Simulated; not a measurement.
# ScSb2Au: forces, levels, charges and fields

The system is ScSb2Au, a known structure type filled with other elements, at an estimated volume. Wanted, at the geometry given: its forces and stress, its levels, and how its atoms share the electrons.

Method: DFT, r2SCAN, no spin polarisation, plane waves, PAW.

## Step 1: Geometry

Symmetry: P6_3/mmc, No. 194, hexagonal system. Conventional cell: a = 3.869 Å, b = 3.869 Å, c = 14.749 Å, α = 90.00°, β = 90.00°, γ = 120.00°. Around Au (site symmetry -6m2) lie 2 Sb at 2.50 Å. Sc (site symmetry -3m) is surrounded by 6 Sb at 2.53 Å. Sb (site symmetry 3m) is surrounded by 1 Au at 2.50 Å and 3 Sc at 2.53 Å.

Structure file:

```
CELL_PARAMETERS angstrom
1.93450 3.35066 0.00000
-1.93450 3.35066 0.00000
0.00000 0.00000 14.74919
ATOMIC_POSITIONS crystal
Au 0.33330 0.33340 0.25000
Au 0.66660 0.66670 0.75000
Sc 0.00000 0.00000 0.00000
Sc 0.00000 0.00000 0.50000
Sb 0.33330 0.33340 0.08080
Sb 0.66660 0.66670 0.58080
Sb 0.33330 0.33340 0.41920
Sb 0.66670 0.66670 0.91920
```

Its first density is an earlier solution for the same cell, read from a checkpoint.

## Step 2: Self-consistent run

Input file input.yaml:

```yaml
crystal:
  lattice:
    - [1.934502, 3.350655, 0.0]
    - [-1.934502, 3.350655, 0.0]
    - [0.0, 0.0, 14.749187]
  atoms:
    - { symbol: Au, position: [0.3333, 0.3334, 0.25] }
    - { symbol: Au, position: [0.6666, 0.6667, 0.75] }
    - { symbol: Sc, position: [0.0, 0.0, 0.0] }
    - { symbol: Sc, position: [0.0, 0.0, 0.5] }
    - { symbol: Sb, position: [0.3333, 0.3334, 0.0808] }
    - { symbol: Sb, position: [0.6666, 0.6667, 0.5808] }
    - { symbol: Sb, position: [0.3333, 0.3334, 0.4192] }
    - { symbol: Sb, position: [0.6667, 0.6667, 0.9192] }
  symmetry: { tolerance: 0.0003 }
kpoints:
  mp_grid: { grid: [10, 10, 3], shift: [0, 0, 0] }
  band_path:
    path:
      - [0.0, 0.0, 0.0]
      - [0.49999999, -6.0e-08, 0.0]
      - [0.66666661, 0.33333325, 0.0]
      - [0.0, 0.0, 0.0]
      - [0.0, 0.0, 0.5]
      - [0.49999999, -6.0e-08, 0.5]
      - [0.66666661, 0.33333325, 0.5]
      - [0.0, 0.0, 0.5]
      - [0.49999999, -6.0e-08, 0.5]
      - [0.49999999, -6.0e-08, 0.0]
      - [0.66666661, 0.33333325, 0.5]
    npoints: 6
magnetization:
  spin_polarized: false
scf:
  occupations: { method: fermi_dirac }
  lower_state_search: "off"
  max_iter: 200
hamiltonian:
  pseudopotentials: { kind: paw }
  xc: r2scan
basis:
  ecutwfc: 500
  fft_grid_basis: typed
output:
  forces: true
  stress: true
  eigenvalues: true
  bader: true
  populations: true
  elf: true
  write_potential: true
  volumetric_format: npy
  dos:
    e_range: [-12, 8]
    de: 0.05
    projected: { site_lists: { Au: [Au], Sb: [Sb], Sc: [Sc] } }
checkpoint:
  read: saved_state
```

Output:

```text
Warning: the atoms were moved onto the symmetric positions of the space group found under crystal.symmetry.tolerance 3.0e-4 (fractional; no operation is sought that the atoms, as they stand in a round, miss by more than twice it, and no atom is moved by as much as it), and the run uses the moved positions. Before a round's move an operation carried an atom to 4.35e-4 Å from where it should land, the largest such distance. Atom 0 (counting from 0) moved farthest, by 2.23e-4 Å; the longest move in fractions of the cell, of whichever atom, is 0.24 of the tolerance, in 1 round. To run the atoms as typed, lower crystal.symmetry.tolerance until the operations that they miss are no longer found, or set crystal.symmetry.detect: false (a key that needs symmetry detection or time reversal refuses this as the deck is read). The positions used, in the order of the run's atom list: position: [0.33333333333333337, 0.3333333333333333, 0.25]; position: [0.6666666666666667, 0.6666666666666666, 0.75]; position: [6.074920297707842e-18, -6.938893903907228e-18, 0.0]; position: [6.074920297707842e-18, -6.938893903907228e-18, 0.5]; position: [0.33333333333333337, 0.3333333333333333, 0.0808]; position: [0.6666666666666667, 0.6666666666666666, 0.5808]; position: [0.33333333333333337, 0.3333333333333333, 0.4192]; position: [0.6666666666666667, 0.6666666666666666, 0.9192]; The lattice was moved too: crystal.lattice keeps the space group found at crystal.symmetry.tolerance 3.0e-4 only nearly: the operation that it misses by the most changes a squared length by the fraction 3.88e-7. The run uses the lattice that is a stretch of the typed one, with no rotation, onto the one that keeps every operation to a double's rounding (on a very oblique basis the stretch itself rounds by more); the deck's lattice vector that moved farthest moved by 4.34e-7 Å. To run the lattice as typed, set crystal.symmetry.tolerance under 3.88e-7, the least fraction by which an operation that the lattice misses changes a squared length (the same key also sets how far an atom may lie from its image, so lowering it can lose operations that the atoms keep only within it), or set crystal.symmetry.detect: false, as for the atoms. crystal.lattice made exact, in Å and degrees: [[1.9345017831057951, 3.350655375671825, 0.0], [-1.9345017831057951, 3.350655375671825, 0.0], [0.0, 0.0, 14.749187]]. Pasted over the deck's crystal.lattice, beside positions in fractional coordinates, it runs the same cell (given as lengths and angles, that cell in the form's own orientation, a rigid turn of the misfit's size from the one run here, for which a checkpoint.post_process_only pass over this run's state can be refused: where this run relaxes nothing, give such a pass this deck's own crystal.lattice, as typed; behind a relaxation, as crystal.lattice, the state's own cell, identity.cell in its checkpoint.json), and a matrix so pasted ends this notice, except on a very skew basis of the lattice, where the rounding of the pasted numbers themselves can read as a misfit: the cell is then moved again, and that move is told again. The lattice as run is in this notice's lattice.as_run_ang field (Run.prep()["deck_notices"] in Python, the deck_notice line of an events file, deck_notices of dft run --dry-run=json, or deck_notices in record.json in the deck's checkpoint.write directory).
Warning: RAYON_NUM_THREADS=1 ignored (pool sized by the plan → 1); use --threads N
Engine: dft, aarch64-unknown-linux-gnu
Pseudopotentials: kind: paw
Pseudopotential: Au, paw, valence charge 19, recommended cutoff 500 eV (meta_gga), Au.paw
Pseudopotential: Sc, paw, valence charge 11, recommended cutoff 500 eV (meta_gga), Sc.paw
Pseudopotential: Sb, paw, valence charge 15, recommended cutoff 500 eV (meta_gga), Sb.paw
Functional definition: r2SCAN
  parameter k0 = 0.174
  parameter k1 = 0.065
  parameter a1 = 4.9479
  exchange = r2scan_x(k0 = k0, k1 = k1, a1 = a1)
  correlation = r2scan_c
Crystal: 8 atoms, lattice volume = 191.204 Å³
Basis set: ecut = 500 eV, 4835 PW (Γ), exchange–correlation on 120×120×432 points (64 copies of the dense FFT grid, shifted against one another)
Bands: 72, of which v1, the nominal top of the filled ones, is band 60 counted from 1 (59 counted from 0)
Symmetry: 24 space group operations
Space group: P63/mmc (ITA 194), of the structure as read, at distance tolerance 1.7e-3 Å
k-points: 28 of 300
Non-local potential: Au, projectors of the file, l = 0: 3, l = 1: 2, l = 2: 2, l = 3: 1
Non-local potential: Sc, projectors of the file, l = 0: 3, l = 1: 2, l = 2: 3, l = 3: 1
Non-local potential: Sb, projectors of the file, l = 0: 2, l = 1: 2, l = 2: 2, l = 3: 2
PAW form: soft (Blöchl's): semilocal exchange-correlation on the pseudo side does not see the compensation charge
PAW frozen core: Au, regenerated for the run's functional (the file was generated under x = pbe(κ = 0.804, μ = 0.2195149727645171), c = pbe(β = 0.06672455060314922))
PAW frozen core: Sc, regenerated for the run's functional (the file was generated under x = pbe(κ = 0.804, μ = 0.2195149727645171), c = pbe(β = 0.06672455060314922))
PAW frozen core: Sb, regenerated for the run's functional (the file was generated under x = pbe(κ = 0.804, μ = 0.2195149727645171), c = pbe(β = 0.06672455060314922))
PAW one-centre angular grid: Au, 590 points (default); XC on 160 Gauss nodes
PAW one-centre angular grid: Sc, 590 points (default); XC on 160 Gauss nodes
PAW one-centre angular grid: Sb, 590 points (default); XC on 160 Gauss nodes
Initial density: read from a saved state, or passed on in memory by an earlier SCF of this step, an earlier step, the calling program or the single point that the run made first
Initial wavefunctions: pseudopotential atomic-orbital guess
Functional: x = r2scan, c = r2scan; τ floored in thin density (d = 2e-4 eV/Å³)
iter 1 solved again at ethr=5.81e-6 eV; its pass at ethr=3.10e-3 eV (dr2=6.97e-3 eV) is discarded
SCF iter   1: F=-56599.133478 eV  HF=-56599.135671 eV  |F-HF|=2.19e-3  |Δ(HF+E_count)|=         —  Δρ=1.33e-3  dr2=6.81e-3  dr2_τ=1.80e-3  ethr=5.81e-6  ⟨swp⟩=3.0  Hψ=11248  notcnv=0
preconditioner: auto → LDOS  [metal: Δε(μ)=0.026 eV  Ē_g=7.257 eV  σ=0.100 eV  W_gap=0.07  n_scr=52 (ndim 8)  ℏωp=18.6 eV  f_vac=0.035  D(μ)=4.52/eV (n_scr^D=38)  β→1.0]
SCF iter   2: F=-56599.138406 eV  HF=-56599.138462 eV  |F-HF|=5.57e-5  |Δ(HF+E_count)|=   2.79e-3  Δρ=2.63e-4  dr2=1.97e-4  dr2_τ=8.52e-5  ethr=5.67e-6  ⟨swp⟩=2.0  Hψ=2775  notcnv=0
SCF iter   3: F=-56599.138472 eV  HF=-56599.138547 eV  |F-HF|=7.52e-5  |Δ(HF+E_count)|=   8.52e-5  Δρ=2.10e-4  dr2=8.80e-5  dr2_τ=7.15e-6  ethr=1.64e-7  ⟨swp⟩=2.0  Hψ=3761  notcnv=0
SCF iter   4: F=-56599.138274 eV  HF=-56599.138275 eV  |F-HF|=1.22e-6  |Δ(HF+E_count)|=   2.72e-4  Δρ=4.19e-5  dr2=3.85e-6  dr2_τ=3.82e-7  ethr=7.33e-8  ⟨swp⟩=2.0  Hψ=3641  notcnv=0
SCF iter   5: F=-56599.138276 eV  HF=-56599.138276 eV  |F-HF|=1.47e-7  |Δ(HF+E_count)|=   6.79e-7  Δρ=9.13e-6  dr2=1.10e-7  dr2_τ=1.57e-8  ethr=3.21e-9  ⟨swp⟩=2.0  Hψ=3275  notcnv=0
SCF iter   6: F=-56599.138276 eV  HF=-56599.138276 eV  |F-HF|=4.53e-9  |Δ(HF+E_count)|=   1.78e-7  Δρ=2.17e-6  dr2=9.90e-9  dr2_τ=6.06e-10  ethr=8.33e-11  ⟨swp⟩=11.7  Hψ=13670  notcnv=0
SCF 1 converged in 6 iterations: F = -56599.138276 eV  dr2 = 9.90e-9
NSCF: frozen V_eff on 61 k-points
SCF converged after 6 iterations
Free energy (F): -56599.138276 eV
Harris-Foulkes:  -56599.138276 eV  (|F-HF|=4.53e-9)
Internal energy: -56598.990179 eV  (E = F + TS)
E sigma→0 (E₀):  -56599.064227 eV
Entropy (-TS):   -0.148097 eV (-18.512 meV/atom)
Fermi energy:    11.328049 eV
--- Per-component energies (eV) ---
  E_band       = -1657.342732
  E_kinetic    = 2610.047305
  E_local      = -13467.653562  (includes V_loc(G=0)·N_el)
  E_nonlocal   = 1780.314134
  E_hartree    = 5850.561019
  E_xc         = -1161.697722
  E_vxc        = -1332.439131  (∫ρ·V_xc dr)
  E_paw        = -39808.943324  (= ΣΔE_a)
  E_vpaw       = -3039.584674  (= ΣTr[D̂ρ^β])
  E_aug_tail   = 0.001477  (compensation charges beyond the density's cutoff)
  E_vtau       = 90.840601  (kinetic-family band-sum trace: ∫τ·v_τ [+ j·A + Jᵃ·Aᵃ] dr)
  E_ewald      = -12402.814022
  E_core_change = 1.194517  (= ΣΔE_core)
  E_smearing   = -0.148097  (= −TS)
  E_closure    = 0.000000  (closes the sum)
  Σ components = -56599.138276   (vs F -56599.138276, Δ=0.00e0)
--- Forces (eV/Å), atoms counted from 1 ---
  atom   1  Au    -0.00000000     0.00000000    -0.00000000
  atom   2  Au     0.00000000     0.00000000     0.00000000
  atom   3  Sc     0.00000000     0.00000000     0.00000000
  atom   4  Sc     0.00000000     0.00000000     0.00000000
  atom   5  Sb     0.00000000     0.00000000     3.80614289
  atom   6  Sb    -0.00000000    -0.00000000     3.80614289
  atom   7  Sb     0.00000000     0.00000000    -3.80614289
  atom   8  Sb     0.00000000    -0.00000000    -3.80614289
  max |Σ_I F_I| component: 2.08e-17 eV/Å
--- Stress (GPa, compression-positive) ---
       28.783654       0.000000       0.000000
       -0.000000      28.783654      -0.000000
        0.000000      -0.000000      29.246426
  P = ⅓ Tr σ = 28.9379 GPa (289.379 kbar)
--- Band table (eV; the first three rows and the last of 28) ---
  k-point 0: bands = ["-95.3553", "-95.3553", "-46.5859", "-46.5859", "-46.0587", "-46.0587", "-46.0587", "-46.0587", "-38.9255", "-38.9255", "-18.2237", "-18.2237", "-18.2233", "-18.2233", "-18.0128", "-17.9959", "-17.9138", "-17.9138", "-17.9124", "-17.9124", "-17.9082", "-17.8892", "-17.8609", "-17.8609", "-17.8609", "-17.8609", "-17.8045", "-17.8045", "-17.8036", "-17.8036", "-16.6944", "-16.6921", "-16.4741", "-16.4741", "-16.4739", "-16.4739", "-0.8089", "-0.5853", "1.5475", "2.5081", "5.0253", "7.3959", "7.5730", "7.5785", "7.6255", "7.6255", "7.7898", "7.7898", "8.3759", "8.3759", "8.3767", "8.3767", "8.9094", "9.1731", "9.1731", "9.5370", "9.5370", "12.5817", "12.7079", "13.4789", "13.4789", "13.4836", "13.4836", "13.7885", "13.7885", "14.4465", "14.4465", "14.9958", "15.3983", "16.8661", "18.0827", "18.1162"]
  k-point 1: bands = ["-95.3553", "-95.3553", "-46.5859", "-46.5859", "-46.0587", "-46.0587", "-46.0587", "-46.0587", "-38.9255", "-38.9255", "-18.2236", "-18.2236", "-18.2234", "-18.2234", "-18.0091", "-18.0007", "-17.9134", "-17.9134", "-17.9127", "-17.9127", "-17.9029", "-17.8934", "-17.8609", "-17.8609", "-17.8609", "-17.8609", "-17.8043", "-17.8043", "-17.8038", "-17.8038", "-16.6939", "-16.6927", "-16.4740", "-16.4740", "-16.4740", "-16.4740", "-0.7604", "-0.6498", "1.7515", "2.2148", "5.5174", "6.5698", "7.5738", "7.5755", "7.6616", "7.6616", "7.7430", "7.7430", "8.3761", "8.3761", "8.3765", "8.3765", "9.2665", "9.2665", "9.4474", "9.4474", "9.8563", "11.2917", "13.4783", "13.4783", "13.4795", "13.4795", "13.7412", "13.9452", "13.9452", "14.2703", "14.2703", "14.5405", "15.7912", "16.3885", "18.3634", "18.3634"]
  k-point 2: bands = ["-95.3553", "-95.3553", "-46.5858", "-46.5858", "-46.0590", "-46.0590", "-46.0588", "-46.0588", "-38.9249", "-38.9248", "-18.2209", "-18.2204", "-18.2051", "-18.2046", "-18.0134", "-17.9982", "-17.9122", "-17.9109", "-17.9088", "-17.9084", "-17.9081", "-17.8894", "-17.8668", "-17.8664", "-17.8593", "-17.8593", "-17.8064", "-17.8057", "-17.8039", "-17.8031", "-16.6831", "-16.6810", "-16.5110", "-16.5108", "-16.4804", "-16.4802", "-0.6660", "-0.4343", "1.5822", "2.5282", "5.0998", "7.4310", "7.5174", "7.5941", "7.6217", "7.6683", "7.7748", "7.8476", "8.2989", "8.3585", "8.3603", "8.4169", "8.4172", "9.2406", "9.2525", "9.6177", "9.6362", "12.3591", "12.7221", "12.7380", "12.8563", "12.9643", "12.9764", "14.1550", "14.1985", "14.4387", "14.8688", "15.3864", "15.9773", "16.9446", "17.2714", "17.7358"]
  k-point 27: bands = ["-95.3553", "-95.3553", "-46.5856", "-46.5856", "-46.0611", "-46.0611", "-46.0605", "-46.0605", "-38.9179", "-38.9179", "-18.1058", "-18.1053", "-18.0431", "-18.0426", "-18.0304", "-18.0303", "-17.9187", "-17.9177", "-17.9137", "-17.9118", "-17.9005", "-17.8978", "-17.8484", "-17.8484", "-17.8321", "-17.8315", "-17.8287", "-17.8283", "-17.8064", "-17.8059", "-16.7883", "-16.7883", "-16.6965", "-16.6964", "-16.5669", "-16.5669", "1.6028", "1.6801", "2.1856", "2.3049", "6.0455", "6.1176", "6.9457", "7.0593", "7.1846", "7.2240", "7.7414", "7.8056", "8.1191", "8.3205", "8.5536", "8.5784", "8.6661", "8.8503", "9.0867", "9.0979", "10.2110", "10.3582", "10.6428", "10.7974", "10.8489", "11.2936", "13.5143", "13.6628", "14.1214", "14.2298", "14.6695", "14.7769", "15.0893", "15.2280", "16.1624", "16.3488"]
--- Löwdin populations: 8 sites ---
  site symbol       q [e]
     0     Au     18.8279
     1     Au     18.8279
     2     Sc     10.9053
     3     Sc     10.9053
     4     Sb     15.0496
     5     Sb     15.0496
     6     Sb     15.0496
     7     Sb     15.0496
  spilling = 0.002794 (of n_electrons = 120.000000)
--- Bader charges: 8 sites ---
  site symbol  charge [e]  shift [e]
     0     Au     -0.3338     0.0001
     1     Au     -0.3338     0.0001
     2     Sc      1.1613     0.0005
     3     Sc      1.1613     0.0005
     4     Sb     -0.4138     0.0002
     5     Sb     -0.4138     0.0002
     6     Sb     -0.4138     0.0002
     7     Sb     -0.4138     0.0002
  estimated error of the sums over rays = 5.9e-4 e
```

Run time: 2.7 min. Hardware: 1 thread, shared host; peak memory 1.2 GiB.

## Step 3: Forces on the atoms, stress on the cell

Sizes of the largest forces and where they point against the nearest neighbour:

```tsv
atom	force (eV/Å)	nearest	distance (Å)	direction
Sb5	3.806	Au1	2.50	towards it
Sb8	3.806	Au2	2.50	towards it
Sb6	3.806	Au2	2.50	towards it
Sb7	3.806	Au1	2.50	towards it
```

Principal stresses (compression positive): 28.78, 28.78, 29.25 GPa; their mean, the pressure, is 28.94 GPa.

## Step 4: Bands along the path

Levels near the Fermi level at the path's corners (eV):

```tsv
point	band 60	band 61	band 62	band 63	band 64	band 65
Γ	2.15	2.15	2.16	2.16	2.46	2.46
M	-0.65	-0.12	0.28	1.04	2.48	2.73
K	-0.36	-0.36	0.12	2.07	2.32	2.81
Γ	2.15	2.15	2.16	2.16	2.46	2.46
A	2.15	2.15	2.15	2.78	2.78	2.78
L	-0.67	-0.29	-0.29	1.92	1.92	2.86
H	-0.63	-0.37	-0.37	2.22	2.22	2.96
A	2.15	2.15	2.15	2.78	2.78	2.78
L	-0.67	-0.29	-0.29	1.92	1.92	2.86
M	-0.65	-0.12	0.28	1.04	2.48	2.73
H	-0.63	-0.37	-0.37	2.22	2.22	2.96
```

The same bands between the corners:

```
distance (1/Å)  band 62  band 63
          0.00     2.16     2.16
          0.31     1.56     1.94
          0.63     1.16     1.23
          0.94     0.28     1.04
          1.12     0.31     1.37
          1.30     0.25     1.85
          1.48     0.12     2.07
          1.84     1.09     2.01
          2.20     1.65     2.02
          2.56     2.16     2.16
          2.63     2.15     2.15
          2.70     2.15     2.41
          2.77     2.15     2.78
          3.09     1.02     2.54
          3.40     0.09     1.88
          3.71    -0.29     1.92
          3.89    -0.37     2.13
          4.07    -0.33     2.25
          4.25    -0.37     2.22
          4.61     0.29     2.30
          4.98     0.72     2.67
          5.34     2.15     2.78
          5.65     1.02     2.54
          5.96     0.09     1.88
          6.27    -0.29     1.92
          6.34    -0.20     1.59
          6.42     0.06     1.24
          6.49     0.28     1.04
          6.68     0.16     1.52
          6.87    -0.06     2.09
          7.07    -0.37     2.22
```

## Step 5: Total and projected density of states

Counts of states in windows (eV from the Fermi level; tetrahedra), total and projected:

```tsv
from	to	total	Au s	Au d	Sb p	Sc d
-4.5	-4.0	2.84	0.01	1.80	0.76	0.16
-4.0	-3.5	6.14	0.10	4.37	1.23	0.28
-3.5	-3.0	5.63	0.29	3.86	1.03	0.30
-3.0	-2.5	5.96	0.12	4.65	0.82	0.26
-2.5	-2.0	3.29	0.14	1.58	1.06	0.33
-2.0	-1.5	2.74	0.13	0.47	1.31	0.68
-1.5	-1.0	3.30	0.33	0.43	1.58	0.78
-1.0	-0.5	2.86	0.32	0.24	1.53	0.62
-0.5	0.0	2.50	0.16	0.15	1.55	0.49
0.0	0.5	1.96	0.09	0.10	1.22	0.42
0.5	1.0	1.19	0.08	0.04	0.67	0.32
1.0	1.5	0.82	0.06	0.01	0.30	0.37
1.5	2.0	1.16	0.10	0.01	0.28	0.62
2.0	2.5	2.10	0.09	0.02	0.40	1.30
2.5	3.0	2.89	0.09	0.02	0.35	1.98
```

## Step 6: Charges

By element, from the tables in the log (a charge is positive for electrons lost):

```tsv
element	atoms	Bader charge (e)	Bader volume (Å³)	Löwdin charge (e)
Au	2	-0.33	31.5	+0.17
Sc	2	+1.16	9.9	+0.10
Sb	4	-0.41	27.1	-0.05
```

The Löwdin projection spills 0.3 % of the electrons and depends on the orbitals chosen; where it disagrees with Bader's partition, neither is an observable.

## Step 7: Fields in real space

Maps in the plane spanned by a and b at height 0.750 along c (axes of the input's cell), one cell: a runs left to right (12 points from zero), b bottom to top (12 points), 60° apart. These are the smooth PAW fields, not the true ones near the nuclei.

Valence density. Ten steps from '0' (0.03 e/Å³) to '9' (15.10 e/Å³), finer at the low end (step k begins (100^(k/10) - 1)/99 of the way up):
```
000124554210
000135787531
100125899852
100014799974
210012589985
310001357875
210000124554
110000011232
100000000111
000000000000
000011110000
000112321100
```

ELF. Ten even steps from '0' (0.03) to '9' (0.81):
```
001345555431
101345666543
200245677654
310135679765
420024567765
431013456665
431001345555
321000123444
210000001233
100011100011
000123321000
001234443210
```

Atoms within 0.2 Å of the plane, in fractions of a and b: Au at (0.67, 0.67).

At the density minimum on each short contact:

```tsv
contact	length (Å)	minimum at (fraction)	density (e/Å³)	ELF
Au1–Sb5	2.496	0.53	0.581	0.41
Sc3–Sb5	2.532	0.47	0.439	0.38
```

## Step 8: Results

```
                                                 quantity                           value
                                            largest force                3.806 eV/Å on Sb
                                                 pressure                        28.9 GPa
                                                character                           metal
density of states, mean within 0.25 eV of the Fermi level             4.6 per eV per cell
                                            Bader charges  Au -0.33, Sc +1.16, Sb -0.41 e
```

What this shows: It is a metal; within 0.25 eV of the Fermi level the density of states averages 4.6 per eV per cell, mostly Sb p (63 %) and Sc d (21 %). Forces reach 3.8 eV/Å, so the geometry is far from rest and the levels are not those of the relaxed cell. The pressure of 28.9 GPa says the cell is too small. Sb feels the largest force, 3.81 eV/Å, so the positions are not relaxed. By Bader's partition Sc gives up most (+1.16 e) and Sb takes most (-0.41 e).
